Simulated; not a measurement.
# interstitial N in Si: molecular dynamics

Purpose: to see whether the interstitial stays in its void or moves on. The start is relaxed first. Runs: 140 steps of 1.5 fs under a Langevin thermostat at 900 K; 90 steps of 1.5 fs under a Langevin thermostat at 1260 K. The host cell (diamond) has 16 atoms; the extra atom is the last.

Program: an electronic-structure code. Level of theory: DFT PBE+D3(BJ), plane waves, PAW, scalar-relativistic, collinear spin. These are calculated values, not measurements.

**1. Starting point**

The cell holds 17 atoms (NSi16): a = 7.679 Å, b = 7.679 Å, c = 7.679 Å, α = 60.00°, β = 60.00°, γ = 60.00°.

Its coordinates follow in the input file.

**2. Relaxing the start**

File input.yaml:

```yaml
accuracy: low
crystal:
  lattice:
    - [0.0, 5.43, 5.43]
    - [5.43, 0.0, 5.43]
    - [5.43, 5.43, 0.0]
  atoms:
    - { symbol: Si, position: [0.0, 0.0, 0.0] }
    - { symbol: Si, position: [0.125, 0.125, 0.125] }
    - { symbol: Si, position: [0.0, 0.0, 0.5] }
    - { symbol: Si, position: [0.125, 0.125, 0.625] }
    - { symbol: Si, position: [0.0, 0.5, 0.0] }
    - { symbol: Si, position: [0.125, 0.625, 0.125] }
    - { symbol: Si, position: [0.0, 0.5, 0.5] }
    - { symbol: Si, position: [0.125, 0.625, 0.625] }
    - { symbol: Si, position: [0.5, 0.0, 0.0] }
    - { symbol: Si, position: [0.625, 0.125, 0.125] }
    - { symbol: Si, position: [0.5, 0.0, 0.5] }
    - { symbol: Si, position: [0.625, 0.125, 0.625] }
    - { symbol: Si, position: [0.5, 0.5, 0.0] }
    - { symbol: Si, position: [0.625, 0.625, 0.125] }
    - { symbol: Si, position: [0.5, 0.5, 0.5] }
    - { symbol: Si, position: [0.625, 0.625, 0.625] }
    - { symbol: "N", position: [0.8001647, 0.3178908, 0.3168994], spin: 1.0 }
magnetization:
  spin_polarized: true
basis:
  ecutwfc: 420.0
kpoints:
  mp_grid: { grid: [2, 2, 2] }
hamiltonian:
  xc: pbe
  dispersion: d3bj
  pseudopotentials: { kind: paw, paw: { folder: soft_1 } }
scf:
  occupations: { method: fermi_dirac, width: 0.05 }
  lower_state_search: "off"
relax:
  f_tol: 0.08
  max_steps: 25
  adjacent_minimum: "off"
```

On the command line:

```console
$ dft run input.yaml --threads 1 --pin off --max-ram 3072MiB --backend cpu --events-out ev --progress --plain --runs-dir out
```

What it wrote, cut to the lines that bear on the results:

```text
Warning: RAYON_NUM_THREADS=1 ignored (pool sized by the plan → 1); use --threads N
[...]
Pseudopotentials: kind: paw
Pseudopotential: Si, paw, valence charge 4, recommended cutoff 420 eV (normal), <dir>
Pseudopotential: N, paw, valence charge 5, recommended cutoff 420 eV (normal), <dir>
Functional definition: PBE
[...]
Crystal: 17 atoms, lattice volume = 320.206 Å³
Basis set: ecut = 420 eV, 6231 PW (Γ), exchange–correlation on 108×108×108 points (8 copies of the dense FFT grid, shifted against one another)
Bands: 52, of which v1, the nominal top of the filled ones, is band 35 counted from 1 (34 counted from 0)
Symmetry: 1 space group operations
Space group: P1 (ITA 1), of the structure as read, at distance tolerance 6.8e-5 Å
Magnetic group: BNS 1.1 (UNI 1), of the structure as read, at distance tolerance 6.8e-5 Å
k-points: 8
[...]
WARN: the starting moments were not kept: the SCF closed with an absolute magnetisation of 5.2e-4 μB, where they sum to 1 μB in size (1 site). That is at most 0.1 of that sum. Measured as dr2_m measures the in/out step, that magnetisation stands 6.5e-9 eV from none, at or under the [...]
relax step   1: F+E_penalty+E_count = -10557.97747073 eV  Δ(F+E_penalty+E_count) = +0.000e0 eV  max|allowed force component| = 5.005e-1 eV/Å  Δτ_max = 0.0000 Å  (13 SCF iters, dr2 threshold 1.00e-4 eV, accepted)
[...]
relax step   5: F+E_penalty+E_count = -10558.78927801 eV  Δ(F+E_penalty+E_count) = -3.939e-1 eV  max|allowed force component| = 1.829e0 eV/Å  Δτ_max = 0.2000 Å  (7 SCF iters, dr2 threshold 1.00e-4 eV, accepted)
[...]
relax step   6: F+E_penalty+E_count = -10559.10315824 eV  Δ(F+E_penalty+E_count) = -3.139e-1 eV  max|allowed force component| = 7.810e-1 eV/Å  Δτ_max = 0.1947 Å  (7 SCF iters, dr2 threshold 1.00e-4 eV, accepted)
[...]
spin=Collinear: Kerker preconditioning applied to the charge; magnetization (m = ρ↑ − ρ↓) channel mixes plain (no charge-response kernel on spin).
```

**3. More of the same log: start relaxed**

Output, continued:

```text
the starting moments were not kept: the SCF closed with an absolute magnetisation of 2.2e-3 μB, where they sum to 1 μB in size (1 site). That is at most 0.1 of that sum. Measured as dr2_m measures the in/out step, that magnetisation stands 2.7e-7 eV from none, at or under the dr2_threshold of 1.0e-4 eV: it is no larger than a step whose dr2_m would equal this threshold.
relax step   7: F+E_penalty+E_count = -10559.23891165 eV  Δ(F+E_penalty+E_count) = -1.358e-1 eV  max|allowed force component| = 6.504e-1 eV/Å  Δτ_max = 0.2000 Å  (7 SCF iters, dr2 threshold 1.00e-4 eV, accepted)
preconditioner: auto → Resta (q_TF=auto, 2.112 Å⁻¹)  ε∞=5.3  [insulator: Δε(μ)=0.267 eV  Ē_g=8.336 eV  σ=0.050 eV  W_gap=0.67  n_scr=58 (ndim 8)  ℏωp=17.2 eV  f_vac=0.000  D(μ)=3.79/eV (n_scr^D=14)  ε∞_Penn≈5.3]
spin=Collinear: Resta preconditioning applied to the charge; magnetization (m = ρ↑ − ρ↓) channel mixes plain (no charge-response kernel on spin).
the starting moments were not kept: the SCF closed with an absolute magnetisation of 1.4e-3 μB, where they sum to 1 μB in size (1 site). That is at most 0.1 of that sum. Measured as dr2_m measures the in/out step, that magnetisation stands 1.0e-7 eV from none, at or under the dr2_threshold of 7.7e-5 eV: it is no larger than a step whose dr2_m would equal this threshold.
relax step   8: F+E_penalty+E_count = -10559.30207801 eV  Δ(F+E_penalty+E_count) = -6.317e-2 eV  max|allowed force component| = 3.904e-1 eV/Å  Δτ_max = 0.1946 Å  (7 SCF iters, dr2 threshold 7.71e-5 eV, accepted)
preconditioner: auto → Resta (q_TF=auto, 2.112 Å⁻¹)  ε∞=5.3  [insulator: Δε(μ)=0.258 eV  Ē_g=8.323 eV  σ=0.050 eV  W_gap=0.65  n_scr=58 (ndim 8)  ℏωp=17.2 eV  f_vac=0.000  D(μ)=3.89/eV (n_scr^D=14)  ε∞_Penn≈5.3]
spin=Collinear: Resta preconditioning applied to the charge; magnetization (m = ρ↑ − ρ↓) channel mixes plain (no charge-response kernel on spin).
the starting moments were not kept: the SCF closed with an absolute magnetisation of 1.4e-3 μB, where they sum to 1 μB in size (1 site). That is at most 0.1 of that sum. Measured as dr2_m measures the in/out step, that magnetisation stands 1.2e-7 eV from none, at or under the dr2_threshold of 5.5e-5 eV: it is no larger than a step whose dr2_m would equal this threshold.
relax step   9: F+E_penalty+E_count = -10559.32108869 eV  Δ(F+E_penalty+E_count) = -1.901e-2 eV  max|allowed force component| = 1.622e-1 eV/Å  Δτ_max = 0.0594 Å  (6 SCF iters, dr2 threshold 5.49e-5 eV, accepted)
preconditioner: auto → Kerker (q_TF=auto, 2.112 Å⁻¹)  [metal: Δε(μ)=0.112 eV  Ē_g=8.324 eV  σ=0.050 eV  W_gap=0.43  n_scr=58 (ndim 8)  ℏωp=17.2 eV  f_vac=0.000  D(μ)=3.94/eV (n_scr^D=14)]
spin=Collinear: Kerker preconditioning applied to the charge; magnetization (m = ρ↑ − ρ↓) channel mixes plain (no charge-response kernel on spin).
the starting moments were not kept: the SCF closed with an absolute magnetisation of 1.3e-3 μB, where they sum to 1 μB in size (1 site). That is at most 0.1 of that sum.
WARN: dispersion: an atom stands within reach of a switch of its C6 between two reference coordination numbers of its element: through that C6 alone, e_disp changes by 0.025 eV or more while the distances to its neighbours run over a stretch of 0.05 Å that contains this geometry (sites counted from 0 in the run's list of atoms or, in a supercell that it derives, in that cell's: here a list of 17) — site 8 (Si): coordination number 3.683 (about 3.51 to 3.86 with every neighbour 0.05 Å farther or nearer), switch near 3.404 between the references 3.868 (weight 0.89) and 2.941 (weight 0.11), e_disp changing by some 0.03 eV. This is how the published method behaves, and the energy and the forces stay consistent. Where you compare this geometry's total energy with another's, compare their components.e_disp too, and, where the geometries are yours to choose, keep both on one side of the switch, which a site's coordination number tells: a relaxation that ends in reach of it can search the other side under relax.adjacent_minimum: search, except where no move that the cell, the constraints and the symmetry allow carries the atom there
relax step  10: F+E_penalty+E_count = -10559.31345622 eV  Δ(F+E_penalty+E_count) = +7.632e-3 eV  max|allowed force component| = 4.497e-1 eV/Å  Δτ_max = 0.2000 Å  (14 SCF iters, rejected (line search))
preconditioner: auto → Resta (q_TF=auto, 2.112 Å⁻¹)  ε∞=5.3  [insulator: Δε(μ)=0.209 eV  Ē_g=8.324 eV  σ=0.050 eV  W_gap=0.59  n_scr=58 (ndim 8)  ℏωp=17.2 eV  f_vac=0.000  D(μ)=3.74/eV (n_scr^D=14)  ε∞_Penn≈5.3]
spin=Collinear: Resta preconditioning applied to the charge; magnetization (m = ρ↑ − ρ↓) channel mixes plain (no charge-response kernel on spin).
the starting moments were not kept: the SCF closed with an absolute magnetisation of 2.7e-4 μB, where they sum to 1 μB in size (1 site). That is at most 0.1 of that sum. Measured as dr2_m measures the in/out step, that magnetisation stands 4.2e-9 eV from none, at or under the dr2_threshold of 1.0e-7 eV: it is no larger than a step whose dr2_m would equal this threshold.
relax step  11: F+E_penalty+E_count = -10559.34093203 eV  Δ(F+E_penalty+E_count) = -1.984e-2 eV  max|allowed force component| = 1.818e-1 eV/Å  Δτ_max = 0.1000 Å  (12 SCF iters, accepted)
preconditioner: auto → Kerker (q_TF=auto, 2.112 Å⁻¹)  [metal: Δε(μ)=0.052 eV  Ē_g=8.319 eV  σ=0.050 eV  W_gap=0.25  n_scr=58 (ndim 8)  ℏωp=17.2 eV  f_vac=0.000  D(μ)=3.19/eV (n_scr^D=14)]
spin=Collinear: Kerker preconditioning applied to the charge; magnetization (m = ρ↑ − ρ↓) channel mixes plain (no charge-response kernel on spin).
the starting moments were not kept: the SCF closed with an absolute magnetisation of 1.5e-4 μB, where they sum to 1 μB in size (1 site). That is at most 0.1 of that sum. Measured as dr2_m measures the in/out step, that magnetisation stands 1.4e-9 eV from none, at or under the dr2_threshold of 1.0e-7 eV: it is no larger than a step whose dr2_m would equal this threshold.
relax step  12: F+E_penalty+E_count = -10559.36048927 eV  Δ(F+E_penalty+E_count) = -1.956e-2 eV  max|allowed force component| = 2.661e-1 eV/Å  Δτ_max = 0.0969 Å  (8 SCF iters, accepted)
preconditioner: auto → Kerker (q_TF=auto, 2.112 Å⁻¹)  [metal: Δε(μ)=0.045 eV  Ē_g=8.312 eV  σ=0.050 eV  W_gap=0.22  n_scr=58 (ndim 8)  ℏωp=17.2 eV  f_vac=0.000  D(μ)=3.67/eV (n_scr^D=14)]
spin=Collinear: Kerker preconditioning applied to the charge; magnetization (m = ρ↑ − ρ↓) channel mixes plain (no charge-response kernel on spin).
the starting moments were not kept: the SCF closed with an absolute magnetisation of 2.7e-4 μB, where they sum to 1 μB in size (1 site). That is at most 0.1 of that sum. Measured as dr2_m measures the in/out step, that magnetisation stands 4.4e-9 eV from none, at or under the dr2_threshold of 7.1e-5 eV: it is no larger than a step whose dr2_m would equal this threshold.
relax step  13: F+E_penalty+E_count = -10559.38779077 eV  Δ(F+E_penalty+E_count) = -2.730e-2 eV  max|allowed force component| = 4.889e-1 eV/Å  Δτ_max = 0.1467 Å  (5 SCF iters, dr2 threshold 7.08e-5 eV, accepted)
preconditioner: auto → Kerker (q_TF=auto, 2.112 Å⁻¹)  [metal: Δε(μ)=0.069 eV  Ē_g=8.305 eV  σ=0.050 eV  W_gap=0.33  n_scr=58 (ndim 8)  ℏωp=17.2 eV  f_vac=0.000  D(μ)=2.82/eV (n_scr^D=14)]
spin=Collinear: Kerker preconditioning applied to the charge; magnetization (m = ρ↑ − ρ↓) channel mixes plain (no charge-response kernel on spin).
the starting moments were not kept: the SCF closed with an absolute magnetisation of 2.9e-4 μB, where they sum to 1 μB in size (1 site). That is at most 0.1 of that sum. Measured as dr2_m measures the in/out step, that magnetisation stands 5.4e-9 eV from none, at or under the dr2_threshold of 1.0e-4 eV: it is no larger than a step whose dr2_m would equal this threshold.
relax step  14: F+E_penalty+E_count = -10559.40929585 eV  Δ(F+E_penalty+E_count) = -2.151e-2 eV  max|allowed force component| = 5.024e-1 eV/Å  Δτ_max = 0.1340 Å  (5 SCF iters, dr2 threshold 1.00e-4 eV, accepted)
preconditioner: auto → Kerker (q_TF=auto, 2.112 Å⁻¹)  [metal: Δε(μ)=0.035 eV  Ē_g=8.317 eV  σ=0.050 eV  W_gap=0.17  n_scr=58 (ndim 8)  ℏωp=17.2 eV  f_vac=0.000  D(μ)=2.91/eV (n_scr^D=14)]
spin=Collinear: Kerker preconditioning applied to the charge; magnetization (m = ρ↑ − ρ↓) channel mixes plain (no charge-response kernel on spin).
the starting moments were not kept: the SCF closed with an absolute magnetisation of 3.5e-4 μB, where they sum to 1 μB in size (1 site). That is at most 0.1 of that sum. Measured as dr2_m measures the in/out step, that magnetisation stands 5.5e-9 eV from none, at or under the dr2_threshold of 1.0e-4 eV: it is no larger than a step whose dr2_m would equal this threshold.
relax step  15: F+E_penalty+E_count = -10559.41774245 eV  Δ(F+E_penalty+E_count) = -8.447e-3 eV  max|allowed force component| = 2.377e-1 eV/Å  Δτ_max = 0.0622 Å  (4 SCF iters, dr2 threshold 1.00e-4 eV, accepted)
preconditioner: auto → Resta (q_TF=auto, 2.112 Å⁻¹)  ε∞=5.3  [insulator: Δε(μ)=0.216 eV  Ē_g=8.325 eV  σ=0.050 eV  W_gap=0.50  n_scr=58 (ndim 8)  ℏωp=17.2 eV  f_vac=0.000  D(μ)=3.07/eV (n_scr^D=14)  ε∞_Penn≈5.3]
spin=Collinear: Resta preconditioning applied to the charge; magnetization (m = ρ↑ − ρ↓) channel mixes plain (no charge-response kernel on spin).
the starting moments were not kept: the SCF closed with an absolute magnetisation of 4.9e-4 μB, where they sum to 1 μB in size (1 site). That is at most 0.1 of that sum. Measured as dr2_m measures the in/out step, that magnetisation stands 1.3e-8 eV from none, at or under the dr2_threshold of 1.3e-5 eV: it is no larger than a step whose dr2_m would equal this threshold.
relax step  16: F+E_penalty+E_count = -10559.42817608 eV  Δ(F+E_penalty+E_count) = -1.043e-2 eV  max|allowed force component| = 9.967e-2 eV/Å  Δτ_max = 0.0427 Å  (6 SCF iters, dr2 threshold 1.27e-5 eV, accepted)
preconditioner: auto → Kerker (q_TF=auto, 2.112 Å⁻¹)  [metal: Δε(μ)=0.210 eV  Ē_g=8.323 eV  σ=0.050 eV  W_gap=0.49  n_scr=58 (ndim 8)  ℏωp=17.2 eV  f_vac=0.000  D(μ)=3.04/eV (n_scr^D=14)]
spin=Collinear: Kerker preconditioning applied to the charge; magnetization (m = ρ↑ − ρ↓) channel mixes plain (no charge-response kernel on spin).
the starting moments were not kept: the SCF closed with an absolute magnetisation of 6.2e-5 μB, where they sum to 1 μB in size (1 site). That is at most 0.1 of that sum. Measured as dr2_m measures the in/out step, that magnetisation stands 2.2e-10 eV from none, at or under the dr2_threshold of 1.0e-7 eV: it is no larger than a step whose dr2_m would equal this threshold.
relax step  17: F+E_penalty+E_count = -10559.42971485 eV  Δ(F+E_penalty+E_count) = -1.539e-3 eV  max|allowed force component| = 6.384e-2 eV/Å  Δτ_max = 0.0312 Å  (7 SCF iters, accepted)
Magnetization: 0.0000 μB (34.5000 up, 34.5000 down)
Absolute magnetization: 0.0001 μB (∫|ρ↑−ρ↓|, with the PAW one-centre terms)
Spin contamination: 0.0000 ħ² per cell (⟨S²⟩ above its minimum at these occupations)
Per-site moments (μB) at R_I (Å): [(1.174472306399577e-7, 0.9685799449656526), (2.142313009093136e-7, 0.9684406921057519), (1.0584834694235025e-6, 0.9555218524949204), (4.471071732384819e-8, 0.9685799449656526), (7.344576614895604e-8, 0.94950115237487), (6.94328987548232e-8, 0.9667056345582297), (-9.474279399093542e-8, 0.9649941956522938), (9.54253494582448e-7, 0.9375445210766494), (2.196615763183618e-6, 0.9678512181814435), (-1.2309099370424834e-7, 0.9678121358883818), (3.845339546089406e-7, 0.9482249457638369), (1.5451870119278232e-6, 0.7309598182034818), (6.355257450912631e-7, 0.9606513248251227), (4.182283602880238e-7, 0.7552257209073941), (2.7922587278667674e-6, 0.7123487108223634), (6.873434246054356e-7, 0.9515736173402677), (2.469117293572944e-6, 0.7123487108223634)]
Free energy (F): -10559.429715 eV
Harris-Foulkes:  -10559.429715 eV  (|F-HF|=4.37e-9)
[...]
Internal energy: -10559.405998 eV  (E = F + TS)
E sigma→0 (E₀):  -10559.417856 eV
Entropy (-TS):   -0.023717 eV (-1.395 meV/atom)
Fermi energy:    6.656365 eV
--- Per-component energies (eV) ---
  E_band       = 77.737042
  E_kinetic    = 789.178876
  E_local      = -752.184443  (includes V_loc(G=0)·N_el)
  E_nonlocal   = 399.687534
  E_hartree    = 264.370334
  E_xc         = -964.196824
  E_vxc        = -841.287821  (∫ρ·V_xc dr)
  E_paw        = -8313.837786  (= ΣΔE_a)
  E_vpaw       = -46.399998  (= ΣTr[D̂ρ^β])
  E_aug_tail   = 0.001465  (compensation charges beyond the density's cutoff)
  E_ewald      = -1977.156751
  E_disp       = -5.268402  (pairwise vdW)
  E_smearing   = -0.023717  (= −TS)
  E_closure    = -0.000000  (closes the sum)
  Σ components = -10559.429715   (vs F -10559.429715, Δ=0.00e0)
--- Forces (eV/Å), atoms counted from 1 ---
  atom   1  Si    -0.02617543     0.01470314     0.00574041
  atom   2  Si    -0.01502097     0.00207235    -0.04143101
  atom   3  Si     0.01537420     0.00052729     0.02838838
  atom   4  Si     0.00762694     0.00901979    -0.02766786
  atom   5  Si     0.00945420     0.03862399     0.01461385
  atom   6  Si     0.03080617    -0.01958628     0.01679687
  atom   7  Si    -0.04029900     0.00671509    -0.00271026
  atom   8  Si    -0.01508576    -0.00387923     0.02615695
  atom   9  Si     0.02456965    -0.06383665     0.00907210
  atom  10  Si    -0.01759817     0.03694098     0.02297223
  atom  11  Si     0.01202815    -0.03694059    -0.03973925
  atom  12  Si     0.00834620     0.02299772     0.02272661
  atom  13  Si     0.00723727    -0.03831129    -0.03508672
  atom  14  Si     0.02043843     0.02450697    -0.01832105
  atom  15  Si     0.02052447    -0.01504668    -0.00235970
  atom  16  Si    -0.04196770    -0.01542637    -0.00725217
  atom  17  N     -0.00025714     0.03692594     0.02808408
  max |Σ_I F_I| component: 1.65e-5 eV/Å
--- Relaxed structure (17 steps of the walk, 16 accepted, 0 SCFs on fresh bases) ---
  F+E_penalty+E_count = -10559.42971485 eV   max|allowed force component| = 6.384e-2 eV/Å
  atoms:
    - { symbol: Si, position: [0.013366260683262509, -0.008810850326085385, -0.006985941987415737] }
    - { symbol: Si, position: [0.1649582206399775, 0.0967391652613645, 0.1101377930647221] }
    - { symbol: Si, position: [0.031864815802398756, -0.024421026475524955, 0.484471282256078] }
    - { symbol: Si, position: [0.1287790193654037, 0.11898215540697331, 0.6186598424594821] }
    - { symbol: Si, position: [0.029090742898032207, 0.4719042271898148, -0.005389851998993667] }
    - { symbol: Si, position: [0.12973267068570943, 0.61639030180821, 0.12226630861513982] }
    - { symbol: Si, position: [-0.017408113185561513, 0.4930107834831832, 0.49559434549465897] }
    - { symbol: Si, position: [0.10476901281285234, 0.6085239296188988, 0.630807597999958] }
    - { symbol: Si, position: [0.5408252450886989, -0.025888636908513063, -0.023187815084799945] }
    - { symbol: Si, position: [0.6378123133304632, 0.11172258219938674, 0.11529553437066625] }
    - { symbol: Si, position: [0.5031433319828884, 0.018875669087779767, 0.4879528648134462] }
    - { symbol: Si, position: [0.6641446580283895, 0.12930201124552154, 0.5805627587172001] }
    - { symbol: Si, position: [0.5037321640088022, 0.4855608573826253, 0.013014146751234745] }
    - { symbol: Si, position: [0.6593287932317883, 0.5745174685853452, 0.13806228996134629] }
    - { symbol: Si, position: [0.44551870438227487, 0.6034555052144717, 0.4998713200275098] }
    - { symbol: Si, position: [0.6116414519584654, 0.6524504702849128, 0.6446498300437424] }
    - { symbol: N, position: [0.6488654082861549, 0.3955761869416364, 0.41111709449602507] }
```

It took 3.8 min on 1 thread of Arm Neoverse V2, shared host; peak memory 0.66 GiB.

The steps of the relaxation:

| step | energy from step 1 (eV/cell) | largest force component (eV/Å) |
| --- | --- | --- |
| 1 | 0.0000 | 0.5005 |
| 2 | -0.0848 | 0.4502 |
| 3 | -0.1929 | 0.8260 |
| 4 | -0.4179 | 1.4877 |
| 5 | -0.8118 | 1.8288 |
| 6 | -1.1257 | 0.7810 |
| 7 | -1.2614 | 0.6504 |
| 8 | -1.3246 | 0.3904 |
| 9 | -1.3436 | 0.1622 |
| 10x | -1.3360 | 0.4497 |
| 11 | -1.3635 | 0.1818 |
| 12 | -1.3830 | 0.2661 |
| 13 | -1.4103 | 0.4889 |
| 14 | -1.4318 | 0.5024 |
| 15 | -1.4403 | 0.2377 |
| 16 | -1.4507 | 0.0997 |
| 17 | -1.4522 | 0.0638 |

Step 1 is the start. 1 step was tried and not accepted (marked x).

Largest move: N17, 1.06 Å.

(Part 1 of 3 ends here.)
